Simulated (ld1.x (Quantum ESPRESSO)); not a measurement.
# Pseudopotential generation for actinium: TM, LDA (PW92)

Aim: build the potential from the settings below, then test how well it stands in for the atom: other configurations, scattering, ghost states and the plane-wave cutoff that it needs.

Program: ld1.x (Quantum ESPRESSO) 7.5. Reference atom: LDA (PW92), scalar-relativistic, spherical and spin-unpolarised. All values are calculated.

**1. Settings**

Typed settings, in words:

| Item | Value |
| --- | --- |
| element | actinium (Ac, Z = 89) |
| type | norm-conserving Troullier–Martins (Kleinman–Bylander form) |
| frozen core | [Rn] |
| valence charge | 3 |
| reference configuration | 5f0 6d1 7s0 7p0 (charge +2) |
| partial waves | 7p (bound, empty): rc 3.80 bohr; 6d (bound): rc 4.20 bohr; 5f (bound, empty): rc 1.30 bohr; 7s (bound, empty): rc 2.75 bohr |
| local potential | the s channel |
| core correction | Bessel-smoothed model core inside 0.60 bohr |

The outer shells as boxes (Hund's rule for the drawing; the calculation is spin-unpolarised):

```
[Rn] core
5f [  ][  ][  ][  ][  ][  ][  ]
6d [↑ ][  ][  ][  ][  ]
7s [  ]
7p [  ][  ][  ]
```

**2. The generation run**

Contents of Ac.in:

```
 &input
   title='Ac', zed=89., rel=1, dft='PW', iswitch=3,
   config='[Rn] 5f0 6d1 7s0 7p0',
   nld=4, rlderiv=4.55, eminld=-3.0, emaxld=5.0, deld=0.02
 /
 &inputp
   pseudotype=2, tm=.true., lloc=0,
   nlcc=.true., new_core_ps=.true., rcore=0.60,
   file_pseudopw='Ac.UPF', file_wfcaegen='ae.wfc', file_wfcncgen='nc.wfc', file_beta='beta', file_chi='chi'
 /
4
7P  2  1   0.00   0.00  3.80  3.80  0.0
6D  3  2   1.00   0.00  4.20  4.20  0.0
5F  4  3   0.00   0.00  1.30  1.30  0.0
7S  1  0   0.00   0.00  2.75  2.75  0.0
 &test
   configts(1)='5f0 6d1 7s0 7p0'
 /
```

Launch:

```console
$ ld1.x < Ac.in > Ac.out
```

What the program wrote to Ac.out (without the banner and most projector matrices):

```text
     Program LD1 v.7.5
     --------------------------- All-electron run ----------------------------

     Ac
     scalar relativistic calculation

     atomic number is 89.00
     dft =PW   lsd =0 sic =0 latt =0  beta=0.20 tr2=1.0E-14
     Exchange-correlation= PW
                           (   1   4   0   0   0   0   0)
     mesh =1289 r(mesh) = 100.62127 a.u. xmin = -7.00 dx = 0.01250
     1 Ry =  13.60569312 eV, c = 137.03599908

     n l     nl                  e(Ry)          e(Ha)          e(eV)
     1 0     1S 1( 2.00)     -7868.5279     -3934.2640   -107056.7763
     2 0     2S 1( 2.00)     -1453.4434      -726.7217    -19775.1043
     2 1     2P 1( 6.00)     -1220.5794      -610.2897    -16606.8286
     3 0     3S 1( 2.00)      -363.1189      -181.5594     -4940.4837
     3 1     3P 1( 6.00)      -297.9461      -148.9731     -4053.7634
     4 0     4S 1( 2.00)       -90.8643       -45.4321     -1236.2715
     4 1     4P 1( 6.00)       -69.5540       -34.7770      -946.3310
     3 2     3D 1(10.00)      -238.5689      -119.2845     -3245.8953
     5 0     5S 1( 2.00)       -20.2559       -10.1279      -275.5953
     5 1     5P 1( 6.00)       -13.8044        -6.9022      -187.8190
     4 2     4D 1(10.00)       -47.1670       -23.5835      -641.7395
     6 0     6S 1( 2.00)        -3.9256        -1.9628       -53.4106
     5 2     5D 1(10.00)        -6.8260        -3.4130       -92.8718
     4 3     4F 1(14.00)       -23.0641       -11.5320      -313.8030
     6 1     6P 1( 6.00)        -2.4025        -1.2013       -32.6877
     5 3     5F 1( 0.00)        -0.9097        -0.4549       -12.3773
     6 2     6D 1( 1.00)        -0.9963        -0.4982       -13.5554
     7 0     7S 1( 0.00)        -1.0400        -0.5200       -14.1503
     7 1     7P 1( 0.00)        -0.7116        -0.3558        -9.6814

     final scf error:  9.6E-15 reached in  24 iterations

     Etot =  -51380.295789 Ry,  -25690.147895 Ha, -699064.537078 eV

     Ekin =   59684.953005 Ry,   29842.476502 Ha,  812055.154641 eV
     Encl = -129390.097682 Ry,  -64695.048841 Ha,-1760441.962221 eV
     Eh   =   19187.850574 Ry,    9593.925287 Ha,  261064.006595 eV
     Exc  =    -863.001685 Ry,    -431.500843 Ha,  -11741.736094 eV

     normalization and overlap integrals

     s(1S/1S) =  1.000000  <r> =   0.0143  <r2> =    0.0003  r(max) =   0.0086
     s(2S/2S) =  1.000000  <r> =   0.0602  <r2> =    0.0043  r(max) =   0.0510
     s(2P/2P) =  1.000000  <r> =   0.0556  <r2> =    0.0038  r(max) =   0.0428
     s(3S/3S) =  1.000000  <r> =   0.1553  <r2> =    0.0276  r(max) =   0.1439
     s(3P/3P) =  1.000000  <r> =   0.1588  <r2> =    0.0293  r(max) =   0.1457
     s(4S/4S) =  1.000000  <r> =   0.3378  <r2> =    0.1288  r(max) =   0.3203
     s(4P/4P) =  1.000000  <r> =   0.3628  <r2> =    0.1494  r(max) =   0.3409
     s(3D/3D) =  1.000000  <r> =   0.1443  <r2> =    0.0243  r(max) =   0.1193
     s(5S/5S) =  1.000000  <r> =   0.7135  <r2> =    0.5690  r(max) =   0.6696
     s(5P/5P) =  1.000000  <r> =   0.8045  <r2> =    0.7266  r(max) =   0.7493
     s(4D/4D) =  1.000000  <r> =   0.3775  <r2> =    0.1641  r(max) =   0.3452
     s(6S/6S) =  1.000000  <r> =   1.5931  <r2> =    2.8336  r(max) =   1.4533
     s(5D/5D) =  1.000000  <r> =   0.9608  <r2> =    1.0500  r(max) =   0.8597
     s(4F/4F) =  1.000000  <r> =   0.3788  <r2> =    0.1688  r(max) =   0.3009
     s(6P/6P) =  1.000000  <r> =   1.9532  <r2> =    4.2819  r(max) =   1.7531
     s(5F/5F) =  1.000000  <r> =   1.8041  <r2> =    4.0721  r(max) =   1.2509
     s(6D/6D) =  1.000000  <r> =   2.9445  <r2> =    9.8622  r(max) =   2.4877
     s(7S/7S) =  1.000000  <r> =   3.7041  <r2> =   15.2482  r(max) =   3.4003
     s(7P/7P) =  1.000000  <r> =   4.6540  <r2> =   24.1109  r(max) =   4.3118

     ------------------------ End of All-electron run ------------------------

     --------------------- Generating NC pseudopotential ---------------------

      Generating local pot.: lloc=0, matching radius rcloc =   2.7500

      Computing core charge for nlcc:

       r > 0.61 : true rho core
      Core charge pseudized with two Bessel functions
      Integrated core pseudo-charge :  48.16

      Wfc   7P  rcut= 3.805  Using Troullier-Martins method

      Wfc   6D  rcut= 4.205  Using Troullier-Martins method

      Wfc   5F  rcut= 1.299  Using Troullier-Martins method

     ------------------- End of pseudopotential generation -------------------

     [... the all-electron block is printed once more ...]


     Computing logarithmic derivative in   4.56142
     Computing logarithmic derivative in   4.56142
     Computing the partial wave expansion
       no projector for channel:   0
     R is outside the sphere for l=    1 j= 0.00
     R is outside the sphere for l=    2 j= 0.00
     R is outside the sphere for l=    3 j= 0.00

     ---------------------- Testing the pseudopotential ----------------------

     Ac
     scalar relativistic calculation

     atomic number is 89.00   valence charge is  3.00
     dft =PW   lsd =0 sic =0 latt =0  beta=0.20 tr2=1.0E-14
     mesh =1289 r(mesh) = 100.62127 xmin = -7.00 dx = 0.01250

     n l     nl             e AE (Ry)        e PS (Ry)    De AE-PS (Ry)
     4 3     5F   1( 0.00)       -0.90971       -0.90960       -0.00011
     3 2     6D   1( 1.00)       -0.99631       -0.99631        0.00000
     1 0     7S   1( 0.00)       -1.04003       -1.04002       -0.00000
     2 1     7P   1( 0.00)       -0.71157       -0.71157       -0.00000

     eps = 7.1E-16  iter =  3

     Etot =  -51380.295789 Ry,  -25690.147895 Ha, -699064.537078 eV
     Etotps =  -161.578552 Ry,     -80.789276 Ha,   -2198.388193 eV

     Ekin =       1.332747 Ry,       0.666374 Ha,      18.132951 eV
     Encl =      -0.628758 Ry,      -0.314379 Ha,      -8.554684 eV
     Ehrt =       0.305350 Ry,       0.152675 Ha,       4.154500 eV
     Ecxc =    -160.964772 Ry,     -80.482386 Ha,   -2190.037286 eV
     (Ecc =    -160.297661 Ry,     -80.148831 Ha,   -2180.960791 eV)
     Epseu=      -1.623120 Ry,      -0.811560 Ha,     -22.083674 eV

     ---------------------- End of pseudopotential test ----------------------
```

Run time: 4.9 s. Hardware: 1 thread of Intel Xeon 6975P-C, shared host. This counts the later configuration tests of the new file too.

All-electron and pseudo partial waves u(r) = r·R(r), from the program's wave files:

```csv
r (bohr),5f AE,5f PS,7s AE,7s PS
0.210,-0.3305,0.0126,-0.0968,0.0922
0.420,-0.1174,0.1422,0.0812,0.1665
0.630,0.3232,0.4070,0.1966,0.2098
0.840,0.6107,0.6325,-0.0385,0.2199
1.050,0.7394,0.7417,-0.2611,0.2066
1.260,0.7692,0.7692,-0.3371,0.1860
1.470,0.7466,0.7466,-0.2827,0.1719
1.680,0.6988,0.6988,-0.1507,0.1736
1.890,0.6407,0.6407,0.0121,0.1979
2.100,0.5801,0.5801,0.1743,0.2517
2.310,0.5209,0.5209,0.3180,0.3361
2.520,0.4651,0.4651,0.4345,0.4356
2.730,0.4135,0.4135,0.5215,0.5215
2.940,0.3663,0.3663,0.5803,0.5803
3.150,0.3236,0.3236,0.6141,0.6141
3.360,0.2851,0.2851,0.6267,0.6267
3.570,0.2507,0.2507,0.6222,0.6222
3.780,0.2199,0.2199,0.6046,0.6046
3.990,0.1924,0.1924,0.5774,0.5774
4.200,0.1681,0.1681,0.5435,0.5435
4.410,0.1466,0.1466,0.5054,0.5054
4.620,0.1276,0.1276,0.4651,0.4651
4.830,0.1108,0.1108,0.4242,0.4242
5.040,0.0961,0.0961,0.3839,0.3839
5.250,0.0832,0.0832,0.3450,0.3450
5.460,0.0719,0.0719,0.3081,0.3081
```

(Part 1 of 2 ends here.)
